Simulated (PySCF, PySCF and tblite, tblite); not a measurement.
# C₃H₁₀Si: conformers and averaged spectra, part 3 of 4

PySCF and tblite. Atoms count from 0. Earlier steps stand in the parts before.

## 18. Single-point energy, conformer 2: PBE0/def2-TZVP in chloroform

What the job is given:

```
{"job": {"xc": "PBE0", "basis": "def2-TZVP", "solvent": "chloroform", "kind": "sp"}, "charge": 0, "multiplicity": 1}
C      2.177714    -0.006898     0.114557
C      0.781527     0.581889     0.297288
Si    -0.624827    -0.648870     0.028551
C     -2.305127     0.158843     0.277678
H      2.317450    -0.407366    -0.902183
H      2.362144    -0.835326     0.816955
H      2.965176     0.745003     0.281333
H      0.625102     1.427725    -0.395432
H      0.669686     1.003319     1.312024
H     -0.466858    -1.795256     0.982819
H     -0.533295    -1.209027    -1.359811
H     -3.119658    -0.563715     0.116459
H     -2.401964     0.556279     1.300003
H     -2.447748     0.992926    -0.426919
```

The program printed:

```text
coarse grid: 11088 points
cycle   1  E = -409.5807687465  dE = -8.382e-02  |g| = 4.303e-01  |ddm| = 2.422e+00
cycle   2  E = -409.5671125303  dE =  1.366e-02  |g| = 4.843e-01  |ddm| = 6.266e-01
cycle   3  E = -409.6277123408  dE = -6.060e-02  |g| = 2.298e-02  |ddm| = 3.426e-01
cycle   4  E = -409.6278075807  dE = -9.524e-05  |g| = 1.238e-02  |ddm| = 2.338e-02
cycle   5  E = -409.6278424638  dE = -3.488e-05  |g| = 3.619e-03  |ddm| = 9.624e-03
cycle   6  E = -409.6278456293  dE = -3.166e-06  |g| = 2.907e-04  |ddm| = 2.445e-03
final grid: 99272 points
cycle   7  E = -409.6192236488  dE = -4.057e-05  |g| = 7.067e-03  |ddm| = 4.096e-02
cycle   8  E = -409.6192191819  dE =  4.467e-06  |g| = 8.188e-03  |ddm| = 9.828e-03
cycle   9  E = -409.6192359048  dE = -1.672e-05  |g| = 2.384e-04  |ddm| = 5.237e-03
cycle  10  E = -409.6192359137  dE = -8.900e-09  |g| = 1.548e-04  |ddm| = 2.856e-04
cycle  11  E = -409.6192359195  dE = -5.769e-09  |g| = 2.938e-05  |ddm| = 1.124e-04
cycle  12  E = -409.6192359197  dE = -2.115e-10  |g| = 4.516e-06  |ddm| = 2.536e-05
converged SCF energy = -409.6192359197
```

Run time: 4.3 s. Hardware: 1 thread of AMD EPYC 9R45, shared host; peak memory 0.82 GiB.

Key values: HOMO -8.10 eV, LUMO 1.01 eV; dipole 1.08 D.

## 19. Boltzmann average: properties at PBE0/pcSseg-1 in chloroform

What the job is given:

```
{"job": {"study": "conf", "smiles": "CC[SiH2]C", "search": {"seed": 438, "n_embed": 90, "ff_keep": 14, "window": 4.0, "nmax": 5, "temps": [200, 250, 298.15, 350, 400], "t_ref": 298.15, "order": 0.001, "geom": true}, "level": {"nmr": {"xc": "PBE0", "basis": "pcSseg-1", "solvent": "chloroform"}, "sp": {"xc": "PBE0", "basis": "def2-TZVP", "solvent": "chloroform"}}, "kind": "conf"}, "charge": 0, "multiplicity": 1}
C     -1.682569     0.402579     0.684797
C     -0.929093    -0.813025     0.151685
Si     0.646118    -0.401261    -0.805630
C      1.875979     0.545609     0.258333
H     -2.598832     0.112724     1.223224
H     -1.983058     1.081504    -0.129670
H     -1.067405     0.989286     1.385802
H     -1.578821    -1.408350    -0.513395
H     -0.652493    -1.490048     0.979716
H      0.292888     0.421840    -2.009286
H      1.274757    -1.670923    -1.294676
H      2.160073    -0.042474     1.144980
H      2.793193     0.772732    -0.305989
H      1.448586     1.499334     0.604410
```

The program printed:

```text
conformer  sym    E(xTB)   E(DFT)   G(298.15 K)  weight  dipole/D
    1     C1      0.145    0.005    0.000   0.6665    1.012
    2     Cs      0.000    0.000    0.410   0.3335    1.077

mean shielding (ppm) by class
class atoms           200 K      250 K   298.15 K      350 K      400 K
  0 C  0            174.414    174.414    174.414    174.414    174.414
  1 C  1            178.707    178.707    178.707    178.707    178.707
  2 Si 2            384.463    384.464    384.464    384.465    384.466
  3 C  3             193.02    193.021    193.021    193.022    193.022
  4 H  4,5,6         30.196     30.196     30.196     30.196     30.196
  5 H  7,8           30.606     30.606     30.606     30.606     30.606
  6 H  9,10          27.328     27.328     27.328     27.328     27.328
  7 H  11,12,13      31.055     31.055     31.055     31.055     31.055
```

Against the first level, at 298 K (shifts, ppm; largest changes first):

```
        atoms  PBE0/pcSseg-1  PBE0/pcSseg-1 in chloroform  change
          Si2          -33.4                        -32.6    +0.8
           C1            6.1                          6.5    +0.4
           C0           10.5                         10.8    +0.2
      H9, H10           4.04                         3.92   -0.12
           C3           -8.0                         -7.9    +0.1
       H7, H8           0.58                         0.64   +0.06
H11, H12, H13           0.15                         0.19   +0.05
   H4, H5, H6           1.05                         1.05   +0.00
```

Weights: from PBE0/def2-TZVP energies 1: 67 %, 2: 33 %; from PBE0/def2-TZVP in chloroform energies 1: 67 %, 2: 33 % (with a dispersion term where the level has one and the same thermal terms, so they don't follow from the SCF energies alone).

## 20. Shieldings, conformer 1: PBE0/pcSseg-1 in acetone

What the job is given:

```
{"job": {"xc": "PBE0", "basis": "pcSseg-1", "solvent": "acetone", "kind": "nmr", "pop": false}, "charge": 0, "multiplicity": 1}
C     -1.682569     0.402579     0.684797
C     -0.929093    -0.813025     0.151685
Si     0.646118    -0.401261    -0.805630
C      1.875979     0.545609     0.258333
H     -2.598832     0.112724     1.223224
H     -1.983058     1.081504    -0.129670
H     -1.067405     0.989286     1.385802
H     -1.578821    -1.408350    -0.513395
H     -0.652493    -1.490048     0.979716
H      0.292888     0.421840    -2.009286
H      1.274757    -1.670923    -1.294676
H      2.160073    -0.042474     1.144980
H      2.793193     0.772732    -0.305989
H      1.448586     1.499334     0.604410
```

The program printed:

```text
coarse grid: 11088 points
cycle   1  E = -409.4719616378  dE = -7.045e-02  |g| = 4.094e-01  |ddm| = 3.025e+00
cycle   2  E = -409.4587978558  dE =  1.316e-02  |g| = 4.663e-01  |ddm| = 7.030e-01
cycle   3  E = -409.5161088596  dE = -5.731e-02  |g| = 2.002e-02  |ddm| = 3.822e-01
cycle   4  E = -409.5161971576  dE = -8.830e-05  |g| = 8.101e-03  |ddm| = 2.490e-02
cycle   5  E = -409.5162103061  dE = -1.315e-05  |g| = 3.495e-03  |ddm| = 9.216e-03
cycle   6  E = -409.5162134725  dE = -3.166e-06  |g| = 1.960e-04  |ddm| = 3.028e-03
final grid: 99272 points
cycle   7  E = -409.5394202438  dE = -1.640e-05  |g| = 6.877e-03  |ddm| = 1.618e-02
cycle   8  E = -409.5394153598  dE =  4.884e-06  |g| = 8.162e-03  |ddm| = 1.164e-02
cycle   9  E = -409.5394325615  dE = -1.720e-05  |g| = 2.205e-04  |ddm| = 6.204e-03
cycle  10  E = -409.5394325680  dE = -6.523e-09  |g| = 8.922e-05  |ddm| = 2.191e-04
cycle  11  E = -409.5394325698  dE = -1.760e-09  |g| = 2.912e-05  |ddm| = 8.979e-05
cycle  12  E = -409.5394325700  dE = -2.070e-10  |g| = 3.387e-06  |ddm| = 2.790e-05
converged SCF energy = -409.5394325700

GIAO shielding tensors (ppm)
atom      isotropic    diamagn.    paramagn.     s11        s22        s33       span
  0 C      174.826     247.128     -72.302    166.548    171.251    186.681     20.133
  1 C      179.196     252.444     -73.248    172.548    181.411    183.629     11.080
  2 Si     385.262     880.596    -495.333    347.670    378.822    429.296     81.627
  3 C      193.932     254.135     -60.203    187.709    193.671    200.417     12.708
  4 H       29.918      28.314       1.603     24.818     27.350     37.584     12.766
  5 H       30.407      30.019       0.388     26.138     28.361     36.723     10.585
  6 H       30.256      30.884      -0.629     25.261     29.749     35.756     10.495
  7 H       30.550      30.446       0.104     25.506     28.589     37.555     12.049
  8 H       30.609      31.346      -0.737     26.323     28.594     36.910     10.587
  9 H       27.400      29.834      -2.434     24.135     25.823     32.243      8.108
 10 H       27.272      29.490      -2.217     23.811     25.528     32.478      8.667
 11 H       31.197      30.528       0.669     26.746     28.516     38.328     11.582
 12 H       31.072      28.797       2.276     26.460     27.680     39.077     12.617
 13 H       30.839      31.390      -0.551     25.950     29.418     37.149     11.200
```

Run time: 5.2 s. Hardware: 1 thread of AMD EPYC 9R45, shared host; peak memory 0.66 GiB.

In short: HOMO -8.16 eV, LUMO 1.33 eV; dipole 0.99 D.

## 21. Single-point energy, conformer 1: PBE0/def2-TZVP in acetone

Changed since step 20:

```diff
@@ -1,2 +1,2 @@
-{"job": {"xc": "PBE0", "basis": "pcSseg-1", "solvent": "acetone", "kind": "nmr", "pop": false}, "charge": 0, "multiplicity": 1}
+{"job": {"xc": "PBE0", "basis": "def2-TZVP", "solvent": "acetone", "kind": "sp"}, "charge": 0, "multiplicity": 1}
 C     -1.682569     0.402579     0.684797
```

The program printed:

```text
coarse grid: 11088 points
cycle   1  E = -409.5810130273  dE = -8.333e-02  |g| = 4.315e-01  |ddm| = 2.419e+00
cycle   2  E = -409.5653834466  dE =  1.563e-02  |g| = 4.925e-01  |ddm| = 6.274e-01
cycle   3  E = -409.6281875006  dE = -6.280e-02  |g| = 2.454e-02  |ddm| = 3.407e-01
cycle   4  E = -409.6283151111  dE = -1.276e-04  |g| = 1.019e-02  |ddm| = 2.386e-02
cycle   5  E = -409.6283365431  dE = -2.143e-05  |g| = 4.078e-03  |ddm| = 8.615e-03
cycle   6  E = -409.6283407331  dE = -4.190e-06  |g| = 3.120e-04  |ddm| = 2.825e-03
final grid: 99272 points
cycle   7  E = -409.6194368548  dE = -3.700e-05  |g| = 7.119e-03  |ddm| = 3.330e-02
cycle   8  E = -409.6194317132  dE =  5.142e-06  |g| = 8.386e-03  |ddm| = 9.672e-03
cycle   9  E = -409.6194493244  dE = -1.761e-05  |g| = 2.295e-04  |ddm| = 5.275e-03
cycle  10  E = -409.6194493346  dE = -1.020e-08  |g| = 1.207e-04  |ddm| = 2.485e-04
cycle  11  E = -409.6194493379  dE = -3.336e-09  |g| = 3.586e-05  |ddm| = 9.586e-05
cycle  12  E = -409.6194493382  dE = -3.245e-10  |g| = 4.441e-06  |ddm| = 2.610e-05
converged SCF energy = -409.6194493382
```

It took 4.6 s on 1 thread of AMD EPYC 9R45, shared host; peak memory 0.82 GiB.

Key values: HOMO -8.08 eV, LUMO 1.09 eV; dipole 1.09 D.

## 22. Shieldings, conformer 2: PBE0/pcSseg-1 in acetone

What the job is given:

```
{"job": {"xc": "PBE0", "basis": "pcSseg-1", "solvent": "acetone", "kind": "nmr", "pop": false}, "charge": 0, "multiplicity": 1}
C      2.177714    -0.006898     0.114557
C      0.781527     0.581889     0.297288
Si    -0.624827    -0.648870     0.028551
C     -2.305127     0.158843     0.277678
H      2.317450    -0.407366    -0.902183
H      2.362144    -0.835326     0.816955
H      2.965176     0.745003     0.281333
H      0.625102     1.427725    -0.395432
H      0.669686     1.003319     1.312024
H     -0.466858    -1.795256     0.982819
H     -0.533295    -1.209027    -1.359811
H     -3.119658    -0.563715     0.116459
H     -2.401964     0.556279     1.300003
H     -2.447748     0.992926    -0.426919
```

The program printed:

```text
coarse grid: 11088 points
cycle   1  E = -409.4724903092  dE = -7.146e-02  |g| = 4.073e-01  |ddm| = 3.027e+00
cycle   2  E = -409.4614430655  dE =  1.105e-02  |g| = 4.563e-01  |ddm| = 6.972e-01
cycle   3  E = -409.5162176683  dE = -5.477e-02  |g| = 1.828e-02  |ddm| = 3.748e-01
cycle   4  E = -409.5162811532  dE = -6.348e-05  |g| = 9.758e-03  |ddm| = 2.435e-02
cycle   5  E = -409.5163027607  dE = -2.161e-05  |g| = 2.962e-03  |ddm| = 9.700e-03
cycle   6  E = -409.5163049557  dE = -2.195e-06  |g| = 2.184e-04  |ddm| = 2.609e-03
final grid: 99272 points
cycle   7  E = -409.5395507108  dE = -1.727e-05  |g| = 6.771e-03  |ddm| = 1.735e-02
cycle   8  E = -409.5395466161  dE =  4.095e-06  |g| = 7.890e-03  |ddm| = 1.147e-02
cycle   9  E = -409.5395626388  dE = -1.602e-05  |g| = 2.258e-04  |ddm| = 5.997e-03
cycle  10  E = -409.5395626450  dE = -6.190e-09  |g| = 1.071e-04  |ddm| = 2.416e-04
cycle  11  E = -409.5395626477  dE = -2.704e-09  |g| = 2.523e-05  |ddm| = 9.525e-05
cycle  12  E = -409.5395626479  dE = -1.435e-10  |g| = 4.306e-06  |ddm| = 2.643e-05
converged SCF energy = -409.5395626479

GIAO shielding tensors (ppm)
atom      isotropic    diamagn.    paramagn.     s11        s22        s33       span
  0 C      174.081     245.406     -71.325    167.242    167.339    187.663     20.420
  1 C      178.135     253.732     -75.597    170.234    174.292    189.879     19.645
  2 Si     381.879     881.171    -499.292    340.197    370.579    434.861     94.664
  3 C      191.832     253.868     -62.036    189.531    189.686    196.279      6.748
  4 H       30.330      29.379       0.950     25.864     28.575     36.549     10.685
  5 H       30.330      29.140       1.190     25.864     28.579     36.547     10.683
  6 H       29.898      27.793       2.105     24.790     27.362     37.541     12.751
  7 H       30.574      32.339      -1.765     25.543     29.736     36.443     10.900
  8 H       30.575      31.986      -1.411     25.540     29.744     36.442     10.902
  9 H       27.414      30.235      -2.821     24.112     26.291     31.838      7.726
 10 H       27.413      30.320      -2.907     24.110     26.288     31.841      7.731
 11 H       31.015      28.627       2.387     26.395     27.718     38.932     12.536
 12 H       31.034      30.249       0.784     26.523     28.741     37.838     11.316
 13 H       31.036      30.622       0.414     26.521     28.751     37.835     11.313
```

Run time: 5.2 s. Hardware: 1 thread of AMD EPYC 9R45, shared host; peak memory 0.67 GiB.

This run: HOMO -8.16 eV, LUMO 1.32 eV; dipole 1.04 D.

## 23. Single-point energy, conformer 2: PBE0/def2-TZVP in acetone

Changed since step 22:

```diff
@@ -1,2 +1,2 @@
-{"job": {"xc": "PBE0", "basis": "pcSseg-1", "solvent": "acetone", "kind": "nmr", "pop": false}, "charge": 0, "multiplicity": 1}
+{"job": {"xc": "PBE0", "basis": "def2-TZVP", "solvent": "acetone", "kind": "sp"}, "charge": 0, "multiplicity": 1}
 C      2.177714    -0.006898     0.114557
```

The program printed:

```text
coarse grid: 11088 points
cycle   1  E = -409.5814079106  dE = -8.438e-02  |g| = 4.295e-01  |ddm| = 2.422e+00
cycle   2  E = -409.5683233817  dE =  1.308e-02  |g| = 4.814e-01  |ddm| = 6.222e-01
cycle   3  E = -409.6281827312  dE = -5.986e-02  |g| = 2.218e-02  |ddm| = 3.379e-01
cycle   4  E = -409.6282714399  dE = -8.871e-05  |g| = 1.178e-02  |ddm| = 2.260e-02
cycle   5  E = -409.6283026447  dE = -3.120e-05  |g| = 3.557e-03  |ddm| = 9.223e-03
cycle   6  E = -409.6283057010  dE = -3.056e-06  |g| = 2.813e-04  |ddm| = 2.477e-03
final grid: 99272 points
cycle   7  E = -409.6196801563  dE = -4.062e-05  |g| = 7.054e-03  |ddm| = 4.095e-02
cycle   8  E = -409.6196758591  dE =  4.297e-06  |g| = 8.141e-03  |ddm| = 9.752e-03
cycle   9  E = -409.6196923659  dE = -1.651e-05  |g| = 2.261e-04  |ddm| = 5.170e-03
cycle  10  E = -409.6196923738  dE = -7.914e-09  |g| = 1.485e-04  |ddm| = 2.790e-04
cycle  11  E = -409.6196923791  dE = -5.288e-09  |g| = 2.875e-05  |ddm| = 1.086e-04
cycle  12  E = -409.6196923793  dE = -2.046e-10  |g| = 4.360e-06  |ddm| = 2.570e-05
converged SCF energy = -409.6196923793
```

Wall time 4.4 s (1 thread of AMD EPYC 9R45, shared host); peak memory 0.82 GiB.

Key values: HOMO -8.08 eV, LUMO 1.02 eV; dipole 1.16 D.

## 24. Averages: properties at PBE0/pcSseg-1 in acetone

What the job is given:

```
{"job": {"study": "conf", "smiles": "CC[SiH2]C", "search": {"seed": 438, "n_embed": 90, "ff_keep": 14, "window": 4.0, "nmax": 5, "temps": [200, 250, 298.15, 350, 400], "t_ref": 298.15, "order": 0.001, "geom": true}, "level": {"nmr": {"xc": "PBE0", "basis": "pcSseg-1", "solvent": "acetone"}, "sp": {"xc": "PBE0", "basis": "def2-TZVP", "solvent": "acetone"}}, "kind": "conf"}, "charge": 0, "multiplicity": 1}
C     -1.682569     0.402579     0.684797
C     -0.929093    -0.813025     0.151685
Si     0.646118    -0.401261    -0.805630
C      1.875979     0.545609     0.258333
H     -2.598832     0.112724     1.223224
H     -1.983058     1.081504    -0.129670
H     -1.067405     0.989286     1.385802
H     -1.578821    -1.408350    -0.513395
H     -0.652493    -1.490048     0.979716
H      0.292888     0.421840    -2.009286
H      1.274757    -1.670923    -1.294676
H      2.160073    -0.042474     1.144980
H      2.793193     0.772732    -0.305989
H      1.448586     1.499334     0.604410
```

The program printed:

```text
conformer  sym    E(xTB)   E(DFT)   G(298.15 K)  weight  dipole/D
    1     C1      0.145    0.003    0.000   0.6672    1.091
    2     Cs      0.000    0.000    0.412   0.3328    1.164

mean shielding (ppm) by class
class atoms           200 K      250 K   298.15 K      350 K      400 K
  0 C  0            174.578    174.578    174.578    174.578    174.579
  1 C  1            178.843    178.843    178.843    178.843    178.843
  2 Si 2            384.136    384.136    384.136    384.137    384.137
  3 C  3            193.233    193.233    193.233    193.233    193.234
  4 H  4,5,6         30.191     30.191     30.191     30.191     30.191
  5 H  7,8           30.578     30.578     30.578     30.578     30.578
  6 H  9,10          27.362     27.362     27.362     27.362     27.362
  7 H  11,12,13      31.033     31.033     31.033     31.033     31.033
```

Against the first level, at 298 K (shifts, ppm; largest changes first):

```
        atoms  PBE0/pcSseg-1  PBE0/pcSseg-1 in acetone  change
          Si2          -33.4                     -32.4    +1.0
           C1            6.1                       6.6    +0.5
           C0           10.5                      10.9    +0.4
           C3           -8.0                      -7.8    +0.2
      H9, H10           4.04                      3.88   -0.16
       H7, H8           0.58                      0.66   +0.08
H11, H12, H13           0.15                      0.21   +0.06
   H4, H5, H6           1.05                      1.05   -0.00
```

Weights: from PBE0/def2-TZVP energies 1: 67 %, 2: 33 %; from PBE0/def2-TZVP in acetone energies 1: 67 %, 2: 33 % (with a dispersion term where the level has one and the same thermal terms, so they don't follow from the SCF energies alone).

## 25. Shieldings, conformer 1: PBE0/pcSseg-1 in water

What the job is given:

```
{"job": {"xc": "PBE0", "basis": "pcSseg-1", "solvent": "water", "kind": "nmr", "pop": false}, "charge": 0, "multiplicity": 1}
C     -1.682569     0.402579     0.684797
C     -0.929093    -0.813025     0.151685
Si     0.646118    -0.401261    -0.805630
C      1.875979     0.545609     0.258333
H     -2.598832     0.112724     1.223224
H     -1.983058     1.081504    -0.129670
H     -1.067405     0.989286     1.385802
H     -1.578821    -1.408350    -0.513395
H     -0.652493    -1.490048     0.979716
H      0.292888     0.421840    -2.009286
H      1.274757    -1.670923    -1.294676
H      2.160073    -0.042474     1.144980
H      2.793193     0.772732    -0.305989
H      1.448586     1.499334     0.604410
```

The program printed:

```text
coarse grid: 11088 points
cycle   1  E = -409.4720924480  dE = -7.056e-02  |g| = 4.092e-01  |ddm| = 3.025e+00
cycle   2  E = -409.4590912544  dE =  1.300e-02  |g| = 4.655e-01  |ddm| = 7.022e-01
cycle   3  E = -409.5162056534  dE = -5.711e-02  |g| = 1.978e-02  |ddm| = 3.808e-01
cycle   4  E = -409.5162917160  dE = -8.606e-05  |g| = 8.028e-03  |ddm| = 2.469e-02
cycle   5  E = -409.5163046097  dE = -1.289e-05  |g| = 3.472e-03  |ddm| = 9.162e-03
cycle   6  E = -409.5163077330  dE = -3.123e-06  |g| = 1.900e-04  |ddm| = 3.018e-03
final grid: 99272 points
cycle   7  E = -409.5395139878  dE = -1.642e-05  |g| = 6.872e-03  |ddm| = 1.619e-02
cycle   8  E = -409.5395091613  dE =  4.827e-06  |g| = 8.145e-03  |ddm| = 1.161e-02
cycle   9  E = -409.5395262885  dE = -1.713e-05  |g| = 2.190e-04  |ddm| = 6.177e-03
cycle  10  E = -409.5395262949  dE = -6.375e-09  |g| = 8.861e-05  |ddm| = 2.170e-04
cycle  11  E = -409.5395262967  dE = -1.732e-09  |g| = 2.910e-05  |ddm| = 8.935e-05
cycle  12  E = -409.5395262969  dE = -2.055e-10  |g| = 3.400e-06  |ddm| = 2.789e-05
converged SCF energy = -409.5395262969

GIAO shielding tensors (ppm)
atom      isotropic    diamagn.    paramagn.     s11        s22        s33       span
  0 C      174.871     247.143     -72.272    166.589    171.297    186.726     20.136
  1 C      179.229     252.445     -73.215    172.599    181.414    183.675     11.076
  2 Si     385.181     880.596    -495.415    347.528    378.656    429.358     81.831
  3 C      193.982     254.147     -60.165    187.765    193.733    200.447     12.682
  4 H       29.919      28.314       1.604     24.818     27.351     37.587     12.769
  5 H       30.408      30.022       0.387     26.136     28.363     36.725     10.589
  6 H       30.247      30.878      -0.631     25.249     29.740     35.752     10.503
  7 H       30.547      30.441       0.106     25.500     28.587     37.555     12.055
  8 H       30.600      31.336      -0.737     26.311     28.582     36.907     10.596
  9 H       27.409      29.850      -2.441     24.147     25.833     32.248      8.102
 10 H       27.281      29.504      -2.223     23.823     25.537     32.482      8.660
 11 H       31.188      30.520       0.667     26.732     28.505     38.326     11.594
 12 H       31.072      28.792       2.280     26.457     27.680     39.081     12.624
 13 H       30.830      31.383      -0.553     25.936     29.407     37.147     11.211
```

Run time: 5.2 s. Hardware: 1 thread of AMD EPYC 9R45, shared host; peak memory 0.66 GiB.

This run: HOMO -8.16 eV, LUMO 1.33 eV; dipole 1.00 D.

## 26. Single-point energy, conformer 1: PBE0/def2-TZVP in water

Changed since step 25:

```diff
@@ -1,2 +1,2 @@
-{"job": {"xc": "PBE0", "basis": "pcSseg-1", "solvent": "water", "kind": "nmr", "pop": false}, "charge": 0, "multiplicity": 1}
+{"job": {"xc": "PBE0", "basis": "def2-TZVP", "solvent": "water", "kind": "sp"}, "charge": 0, "multiplicity": 1}
 C     -1.682569     0.402579     0.684797
```

The program printed:

```text
coarse grid: 11088 points
cycle   1  E = -409.5811731654  dE = -8.347e-02  |g| = 4.313e-01  |ddm| = 2.419e+00
cycle   2  E = -409.5657378418  dE =  1.544e-02  |g| = 4.916e-01  |ddm| = 6.264e-01
cycle   3  E = -409.6283083395  dE = -6.257e-02  |g| = 2.424e-02  |ddm| = 3.394e-01
cycle   4  E = -409.6284325618  dE = -1.242e-04  |g| = 1.007e-02  |ddm| = 2.367e-02
cycle   5  E = -409.6284533921  dE = -2.083e-05  |g| = 4.054e-03  |ddm| = 8.565e-03
cycle   6  E = -409.6284575305  dE = -4.138e-06  |g| = 3.029e-04  |ddm| = 2.820e-03
final grid: 99272 points
cycle   7  E = -409.6195528470  dE = -3.701e-05  |g| = 7.116e-03  |ddm| = 3.331e-02
cycle   8  E = -409.6195477639  dE =  5.083e-06  |g| = 8.371e-03  |ddm| = 9.652e-03
cycle   9  E = -409.6195653058  dE = -1.754e-05  |g| = 2.263e-04  |ddm| = 5.259e-03
cycle  10  E = -409.6195653157  dE = -9.861e-09  |g| = 1.198e-04  |ddm| = 2.472e-04
cycle  11  E = -409.6195653190  dE = -3.292e-09  |g| = 3.552e-05  |ddm| = 9.516e-05
cycle  12  E = -409.6195653193  dE = -3.150e-10  |g| = 4.385e-06  |ddm| = 2.589e-05
converged SCF energy = -409.6195653193
```

It took 4.6 s on 1 thread of AMD EPYC 9R45, shared host; peak memory 0.82 GiB.

Key values: HOMO -8.08 eV, LUMO 1.10 eV; dipole 1.11 D.

[end of part 3 of 4]
